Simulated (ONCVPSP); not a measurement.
# Pseudopotential generation for germanium: ONCV, PBEsol

Do these settings give a usable potential? It is generated, then checked for transferability, scattering, ghosts and hardness.

Method: ONCVPSP 4.0.1.1 (patched build), PBEsol, scalar-relativistic.

15 further runs of the same task are left out: 5 that didn't finish, 10 set aside as unsound or not needed.

## (1) The atom and the settings

Typed settings, in words:

| Quantity | Value |
| --- | --- |
| element | germanium (Ge, Z = 32) |
| type | optimised norm-conserving Vanderbilt (ONCV) |
| frozen core | [Ne] |
| valence charge | 22 |
| reference configuration | 3s2 3p6 3d10 4s2 4p2 |
| partial waves | 3s+4s: rc 0.90 bohr, ncon 3, nbas 8, qcut 16 1/bohr, 2 projectors; 3p+4p: rc 1.35 bohr, ncon 3, nbas 6, qcut 9.2 1/bohr, 2 projectors; 3d: rc 0.70 bohr, ncon 4, nbas 9, qcut 26.1 1/bohr, local |
| local potential | the d channel |
| core correction | Teter function, fcfact 5.5, rcfact 1.1 |

The outer shells as boxes (Hund's rule for the drawing; the calculation is spin-unpolarised):

```
[Ne] core
3s [↑↓]
3p [↑↓][↑↓][↑↓]
3d [↑↓][↑↓][↑↓][↑↓][↑↓]
4s [↑↓]
4p [↑ ][↑ ][  ]
```

The nodes and maxima of the atom's own shells, from an earlier all-electron run, set the scale for the radii.

All-electron outer shells of the reference configuration (PBEsol, scalar-relativistic, ld1.x):

```json
{"shell": "2s", "level (eV)": "-1370.64", "outermost node (bohr)": "0.06", "outermost maximum (bohr)": "0.18"}
{"shell": "2p", "level (eV)": "-1198.08", "outermost node (bohr)": "–", "outermost maximum (bohr)": "0.14"}
{"shell": "3s", "level (eV)": "-168.12", "outermost node (bohr)": "0.26", "outermost maximum (bohr)": "0.54"}
{"shell": "3p", "level (eV)": "-115.43", "outermost node (bohr)": "0.23", "outermost maximum (bohr)": "0.54"}
{"shell": "3d", "level (eV)": "-29.31", "outermost node (bohr)": "–", "outermost maximum (bohr)": "0.50"}
{"shell": "4s", "level (eV)": "-11.74", "outermost node (bohr)": "0.77", "outermost maximum (bohr)": "1.75"}
{"shell": "4p", "level (eV)": "-3.90", "outermost node (bohr)": "0.82", "outermost maximum (bohr)": "2.22"}
```

## (2) Generating the potential

File Ge.dat:

```
# ATOM AND REFERENCE CONFIGURATION
# atsym  z   nc   nv     iexc    psfile
  Ge 32.00    3    5  -116133      upf
#
#   n    l    f
    1    0    2.00
    2    0    2.00
    2    1    6.00
    3    0    2.00
    3    1    6.00
    3    2   10.00
    4    0    2.00
    4    1    2.00
#
# PSEUDOPOTENTIAL AND OPTIMIZATION
# lmax
    2
#
#   l,   rc,      ep,       ncon, nbas, qcut
    0    0.90    0.00    3    8   16.00
    1    1.35    0.00    3    6    9.20
    2    0.70    0.00    4    9   26.10
#
# LOCAL POTENTIAL
# lloc, lpopt,  rc(5),   dvloc0
    2    5    0.70    0.00
#
# VANDERBILT-KLEINMAN-BYLANDER PROJECTORs
# l, nproj, debl
    0    2    3.20
    1    2    3.30
    2    0    0.50
#
# MODEL CORE CHARGE
# icmod, fcfact, rcfact
    3    5.50    1.10
#
# LOG DERIVATIVE ANALYSIS
# epsh1, epsh2, depsh
   -8.00    5.00    0.04
#
# OUTPUT GRID
# rlmax, drl
    6.00    0.01
#
# TEST CONFIGURATIONS
# ncnf
    4
# nvcnf
#   n    l    f
    5
    3    0    2.00
    3    1    6.00
    3    2   10.00
    4    0    2.00
    4    1    1.00
#
    5
    3    0    2.00
    3    1    6.00
    3    2   10.00
    4    0    2.00
    4    1    0.00
#
    5
    3    0    2.00
    3    1    6.00
    3    2   10.00
    4    0    1.00
    4    1    0.00
#
    5
    3    0    2.00
    3    1    6.00
    3    2    9.00
    4    0    2.00
    4    1    2.00
#
```

Started as:

```bash
$ oncvpsp.x < Ge.dat > Ge.out
```

What the program wrote to Ge.out (without the consistency checks and plot data):

```text
ONCVPSP  (Optimized Norm-Conservinng Vanderbilt PSeudopotential)
scalar-relativistic version 4.0.1.1, modified

#   n    l    f        energy (Ha)
    1    0    2.00    -4.0247926E+02
    2    0    2.00    -5.0369946E+01
    2    1    6.00    -4.4028549E+01
    3    0    2.00    -6.1781554E+00
    3    1    6.00    -4.2418163E+00
    3    2   10.00    -1.0772108E+00
    4    0    2.00    -4.3157489E-01
    4    1    2.00    -1.4321623E-01

Reference configufation results
  iterations    26
  all-electron total energy (Ha)   -2.09729404D+03

Begin loop to  construct optimized pseudo wave functions
and semi-local pseudopoentials for all angular momenta

Calculating optimized projector #   1

 for l=   0

    Fraction of norm inside rc  0.881377
    Optimizing pswf for qcut=  16.00 a_B^-1,  ecut= 127.92 Ha
    Residual kinetic energy error=  1.17D-07 Ha

    Energy error per electron        Cutoff
         Ha          eV             Ha
         0.01000     0.27211       66.37
         0.00100     0.02721       83.42
         0.00010     0.00272       97.58
         0.00001     0.00027      108.86

Calculating optimized projector #   2

 for l=   0

    Fraction of norm inside rc  0.038153
    Optimizing pswf for qcut=  16.00 a_B^-1,  ecut= 127.92 Ha
    Residual kinetic energy error=  2.69D-08 Ha

    Energy error per electron        Cutoff
         Ha          eV             Ha
         0.01000     0.27211       49.79
         0.00100     0.02721       71.60
         0.00010     0.00272       88.84
         0.00001     0.00027      102.72

Calculating optimized projector #   1

 for l=   1

    Fraction of norm inside rc  0.983968
    Optimizing pswf for qcut=   9.20 a_B^-1,  ecut=  42.31 Ha
    Residual kinetic energy error=  4.30D-05 Ha

    Energy error per electron        Cutoff
         Ha          eV             Ha
         0.01000     0.27211       30.37
         0.00100     0.02721       35.88
         0.00010     0.00272       40.27
         0.00001     0.00027       76.51

Calculating optimized projector #   2

 for l=   1

    Fraction of norm inside rc  0.058456
    Optimizing pswf for qcut=   9.20 a_B^-1,  ecut=  42.31 Ha
    Residual kinetic energy error=  2.51D-05 Ha

    Energy error per electron        Cutoff
         Ha          eV             Ha
         0.01000     0.27211       25.00
         0.00100     0.02721       32.87
         0.00010     0.00272       38.96
         0.00001     0.00027       54.23

Calculating optimized projector #   1

 for l=   2

    Fraction of norm inside rc  0.556784
    Optimizing pswf for qcut=  26.11 a_B^-1,  ecut= 340.79 Ha
    Residual kinetic energy error=  2.11D-08 Ha

    Energy error per electron        Cutoff
         Ha          eV             Ha
         0.01000     0.27211      184.81
         0.00100     0.02721      225.90
         0.00010     0.00272      259.39
         0.00001     0.00027      286.58

Construct Vanderbilt / Kleinmman-Bylander projectors

B matrix Hermiticity error, ll=   0
   1   2    1.0505E-03

  Orthonormal projector coefficients  5.8714E+01  6.2881E+00

B matrix Hermiticity error, ll=   1
   1   2    4.5836E-04

  Orthonormal projector coefficients  3.5645E+01 -2.1942E+00

Model core correction analysis
  based on d2Exc/dn_idn_j

d2excae - all-electron derivatives

   -4.547468D-02   -4.277928D-02   -3.458453D-02   -2.709125D-03
   -1.245222D-03
   -4.277940D-02   -4.166248D-02   -3.416317D-02   -3.172959D-03
   -1.433606D-03
   -3.458480D-02   -3.416333D-02   -3.319715D-02   -6.060385D-03
   -2.761539D-03
   -2.709076D-03   -3.172854D-03   -6.059872D-03   -3.190151D-02
   -2.442853D-02
   -1.245233D-03   -1.433608D-03   -2.761451D-03   -2.442777D-02
   -2.641471D-02

d2excps - pseudofunction derivatives with no core correction

   -4.653410D-02   -4.261598D-02   -3.962014D-02   -2.917957D-03
   -1.404225D-03
   -4.261599D-02   -4.131077D-02   -3.637829D-02   -3.059082D-03
   -1.388736D-03
   -3.962027D-02   -3.637839D-02   -3.685059D-02   -6.496567D-03
   -2.951680D-03
   -2.917884D-03   -3.058960D-03   -6.496074D-03   -3.189810D-02
   -2.442632D-02
   -1.404236D-03   -1.388734D-03   -2.951598D-03   -2.442555D-02
   -2.641348D-02

rms 2nd derivative error    1.741197E-03

rmatch, rhocmatch    0.2987  144.6850

Teter function model core charge with specified parameters

d2excps - pseudofunction derivatives with core correction

   -4.538455D-02   -4.204619D-02   -3.848605D-02   -2.807871D-03
   -1.367091D-03
   -4.204624D-02   -4.105673D-02   -3.579523D-02   -3.002915D-03
   -1.371279D-03
   -3.848622D-02   -3.579535D-02   -3.575051D-02   -6.392383D-03
   -2.916205D-03
   -2.807826D-03   -3.002794D-03   -6.391888D-03   -3.188780D-02
   -2.442279D-02
   -1.367104D-03   -1.371277D-03   -2.916122D-03   -2.442202D-02
   -2.641235D-02

rms 2nd derivative error    1.328503E-03

Pseudoatom total energy -289.561934

Diagnostic tests using Vanderbilt-Kleinman-Bylander pseudopotentials
  1 or more projectors used as specified by nproj input data

   l    rcore       rmatch      e in        delta e   norm test  slope test

   0   0.9034803   0.9309119  -6.1781554  -0.0000195   1.0002835   1.0002893
   0   0.9034803   0.9309119  -0.4315749   0.0000261   1.0001190   1.0001071

   1   1.3570048   1.3982064  -4.2418163  -0.0000257   1.0002402   1.0002153
   1   1.3570048   1.3982064  -0.1432162   0.0000021   1.0000180   1.0000423

   2   0.7027543   0.7240914  -1.0772108   0.0000129   1.0000078   1.0000110

 Testing for bound ghosts
   n   l    E NL Schr. Eq   E Basis Diag.   E Cutoff

   1   0       -6.178175       -6.178138    322.62
   2   0       -0.431549       -0.059148    322.62

   2   1       -4.241842       -4.235487     85.38
   3   1       -0.143214       -0.033863     85.38

 Testing for highly-localized positive-energy ghosts
       l    <radius>/rc     E Basis Diag.   E Cutoff

       0        0.354376       13.461922    322.62  WARNING - GHOST(+)

       1        0.700199       28.680655     85.38  WARNING - GHOST(+)

Test configuration 0

   n   l     f        eae           eps        diff
   1   0  2.0000 -402.47925915
   2   0  2.0000  -50.36994596
   2   1  6.0000  -44.02854919
   3   0  2.0000   -6.17815540   -6.17817487   -1.95D-05
   3   1  6.0000   -4.24181632   -4.24184202   -2.57D-05
   3   2 10.0000   -1.07721084   -1.07719794    1.29D-05
   4   0  2.0000   -0.43157489   -0.43154882    2.61D-05
   4   1  2.0000   -0.14321623   -0.14321413    2.11D-06

    Total energies and differences
      AE_ref= -2.09729404D+03  AE_tst= -2.09729404D+03  dif=  0.00D+00
      PS_ref= -2.89561934D+02  PS_tst= -2.89561934D+02  dif=  1.42D-12
      PSP excitation error= -1.42D-12

Test configuration 1

   n   l     f        eae           eps        diff
   1   0  2.0000 -402.81481964
   2   0  2.0000  -50.70273372
   2   1  6.0000  -44.36169648
   3   0  2.0000   -6.51055147   -6.51050532    4.62D-05
   3   1  6.0000   -4.57423367   -4.57427095   -3.73D-05
   3   2 10.0000   -1.40889149   -1.40887289    1.86D-05
   4   0  2.0000   -0.73106627   -0.73103846    2.78D-05
   4   1  1.0000   -0.41368296   -0.41367832    4.64D-06

    Total energies and differences
      AE_ref= -2.09729404D+03  AE_tst= -2.09702014D+03  dif=  2.74D-01
      PS_ref= -2.89561934D+02  PS_tst= -2.89288000D+02  dif=  2.74D-01
      PSP excitation error= -3.32D-05

Test configuration 2

   n   l     f        eae           eps        diff
   1   0  2.0000 -403.22436181
   2   0  2.0000  -51.10592045
   2   1  6.0000  -44.76566347
   3   0  2.0000   -6.91266269   -6.91247475    1.88D-04
   3   1  6.0000   -4.97630339   -4.97633974   -3.63D-05
   3   2 10.0000   -1.80910453   -1.80908106    2.35D-05
   4   0  2.0000   -1.07613442   -1.07609768    3.67D-05

    Total energies and differences
      AE_ref= -2.09729404D+03  AE_tst= -2.09645239D+03  dif=  8.42D-01
      PS_ref= -2.89561934D+02  PS_tst= -2.88720186D+02  dif=  8.42D-01
      PSP excitation error= -1.02D-04

Test configuration 3

   n   l     f        eae           eps        diff
   1   0  2.0000 -403.75293915
   2   0  2.0000  -51.62171909
   2   1  6.0000  -45.28256486
   3   0  2.0000   -7.42891696   -7.42855356    3.63D-04
   3   1  6.0000   -5.49206982   -5.49235992   -2.90D-04
   3   2 10.0000   -2.31953567   -2.31966732   -1.32D-04
   4   0  1.0000   -1.48424128   -1.48420707    3.42D-05

    Total energies and differences
      AE_ref= -2.09729404D+03  AE_tst= -2.09517392D+03  dif=  2.12D+00
      PS_ref= -2.89561934D+02  PS_tst= -2.87441609D+02  dif=  2.12D+00
      PSP excitation error= -2.05D-04

Test configuration 4

   n   l     f        eae           eps        diff
   1   0  2.0000 -403.26502203
   2   0  2.0000  -51.19621734
   2   1  6.0000  -44.85137227
   3   0  2.0000   -6.92278726   -6.92598120   -3.19D-03
   3   1  6.0000   -4.97786316   -4.96879622    9.07D-03
   3   2  9.0000   -1.79034295   -1.79129559   -9.53D-04
   4   0  2.0000   -0.83636980   -0.83647742   -1.08D-04
   4   1  2.0000   -0.48490008   -0.48490407   -3.99D-06

    Total energies and differences
      AE_ref= -2.09729404D+03  AE_tst= -2.09587215D+03  dif=  1.42D+00
      PS_ref= -2.89561934D+02  PS_tst= -2.88139357D+02  dif=  1.42D+00
      PSP excitation error= -6.92D-04
```

It took 4.7 s on 1 thread of Neoverse-V1, shared host.

Partial waves on a coarse radial grid (AE all-electron, PS pseudo):

```csv
r (bohr),3s AE,3s PS,3p AE,3p PS
0.068,-0.1165,0.1236,-0.5671,0.0432
0.135,-0.7535,0.2763,-0.6692,0.1635
0.202,-0.4998,0.4749,-0.2418,0.3452
0.270,0.1280,0.7140,0.3280,0.5670
0.338,0.7247,0.9601,0.8082,0.7974
0.405,1.1331,1.1692,1.1247,1.0049
0.473,1.3529,1.3131,1.2936,1.1724
0.540,1.4157,1.3702,1.3425,1.2792
0.608,1.3752,1.3468,1.3116,1.3228
0.675,1.2735,1.2612,1.2316,1.3040
0.742,1.1415,1.1378,1.1254,1.2338
0.810,0.9972,0.9965,1.0064,1.1243
0.878,0.8556,0.8554,0.8864,0.9927
0.945,0.7259,0.7257,0.7733,0.8562
1.013,0.6079,0.6078,0.6673,0.7230
1.080,0.5061,0.5060,0.5730,0.6050
1.148,0.4174,0.4173,0.4881,0.5027
1.215,0.3433,0.3432,0.4149,0.4196
1.283,0.2802,0.2802,0.3504,0.3510
1.350,0.2286,0.2285,0.2958,0.2957
1.418,0.1853,0.1852,0.2483,0.2483
1.485,0.1502,0.1502,0.2086,0.2085
1.553,0.1211,0.1211,0.1744,0.1743
1.620,0.0978,0.0977,0.1460,0.1459
1.688,0.0785,0.0785,0.1216,0.1216
1.755,0.0632,0.0631,0.1015,0.1015
```

Densities times 4π (e/bohr³); a dash where the program caps the true core:

```
r (bohr)  pseudo valence  true core  model core
   0.068           11.41          –       694.3
   0.202           86.14      774.8       229.8
   0.338           144.9      67.64       17.44
   0.473           114.7      4.384     0.02281
   0.608           72.43     0.2692    0.004134
   0.742           39.67     0.0167   0.0006187
   0.878           19.44  0.0009994    7.59e-05
   1.013           9.378  6.243e-05           0
   1.148           4.825   3.98e-06           0
   1.283            2.79  2.689e-07           0
   1.418           1.802          0           0
   1.553           1.268          0           0
   1.688          0.9471          0           0
```

## (3) The configuration tests of the same run

Energies count from the reference configuration 3s2 3p6 3d10 4s2 4p2; the error is all-electron less pseudo.

| valence configuration | charge | ΔE all-electron (eV) | error AE − PS (meV) |
| --- | --- | --- | --- |
| 3s2 3p6 3d10 4s2 4p1 | +1 | 7.453 | -0.9 |
| 3s2 3p6 3d10 4s2 4p0 | +2 | 22.902 | -2.8 |
| 3s2 3p6 3d10 4s1 4p0 | +3 | 57.691 | -5.6 |
| 3s2 3p6 3d9 4s2 4p2 | +1 | 38.691 | -19 |

## (4) Logarithmic derivatives

Taken from the files of the generation run. The phase is arctan(r·R′/R) of the radial function R, unwrapped, with energies in Ha. A pole is an energy at which the radial function vanishes at the test radius. The pseudo phase is shifted by a multiple of π to meet the all-electron one at the reference energy. Levels narrower than the energy grid can be missing from the poles. The last column is the largest difference on the grid between −0.5 and +0.5 Ha.

| channel | radius (bohr) | reference (Ha) | poles AE | poles PS | window around the reference with phases within 0.05 rad (Ha) | largest difference near zero (rad) |
| --- | --- | --- | --- | --- | --- | --- |
| s | 0.91 | -0.43 | -3.88 | -3.88 | the whole range | 0.000 |
| p | 1.37 | -0.14 | -4.03 | -4.03 | the whole range | 0.000 |
| d | 0.71 | -1.08 | 4.61 | 4.79 | the whole range | 0.001 |

Phases (rad) along the scan:

```
E (Ha)    d AE    d PS    s AE    s PS
 -7.96   0.856   0.862  -0.424  -0.424
 -7.24   0.771   0.778  -0.902  -0.902
 -6.52   0.661   0.669  -1.184  -1.184
 -5.80   0.517   0.526  -1.349  -1.349
 -5.08   0.327   0.335  -1.455  -1.455
 -4.36   0.084   0.092  -1.531  -1.531
 -3.64  -0.198  -0.192  -1.589  -1.589
 -2.92  -0.483  -0.480  -1.637  -1.637
 -2.20  -0.732  -0.731  -1.679  -1.679
 -1.48  -0.930  -0.930  -1.718  -1.718
 -0.76  -1.082  -1.082  -1.756  -1.756
 -0.04  -1.198  -1.198  -1.795  -1.795
  0.68  -1.289  -1.287  -1.837  -1.837
  1.40  -1.361  -1.359  -1.885  -1.885
  2.12  -1.421  -1.417  -1.940  -1.940
  2.84  -1.471  -1.466  -2.007  -2.007
  3.56  -1.515  -1.509  -2.092  -2.093
  4.28  -1.554  -1.546  -2.205  -2.207
  5.00  -1.590  -1.580  -2.361  -2.364
```

## (5) Convergence and ghost test

Read off the output, the cutoffs (Ha) at which the residual kinetic energy of the hardest occupied pseudo-wave falls to 1 and 0.1 mHa per electron: 226 Ha and 259 Ha.

The program's own ghost test: no bound ghost flagged; GHOST(+) flagged for s at 366.3 eV, p at 780.4 eV.

Cutoff (Ha) at which the first wave of each channel reaches a given error (Ha per electron):

```
  error      s     p      d
1.0e-02   66.4  30.4  184.8
3.2e-03   75.3  33.2  206.0
1.0e-03   83.4  35.9  225.9
3.2e-04   90.9  38.2  242.7
1.0e-04   97.6  40.3  259.4
3.2e-05  103.5  47.2  273.4
1.0e-05  108.9  76.5  286.6
```

## (6) What came out

| quantity | value |
| --- | --- |
| cutoffs for 1 and 0.1 mHa per electron, occupied waves | 226 Ha and 259 Ha |
| bound ghosts | none found |
| GHOST(+) flags | s at 366 eV, p at 780 eV |
| largest test error (AE − PS) | -19 meV, for 3s2 3p6 3d9 4s2 4p2 |
| largest phase difference near zero energy, channels read | 0.001 rad |
| rms error of d²Exc/dn², without and with the model core | 1.74 and 1.33 mHa |

By total energies transferability is good: the largest error is 19 meV on 38.7 eV, for 3s2 3p6 3d9 4s2 4p2. By its cutoff, 226 Ha for the looser tolerance, it is very hard. At the looser tolerance the 3d wave is the slowest; 3s needs 83 Ha. The program's ghost test flags no bound state. Near zero energy the phases of the channels with partial waves agree within 0.001 rad. The program also flags highly localised states, GHOST(+) (s, p). All of this concerns the isolated atom, not yet a solid.
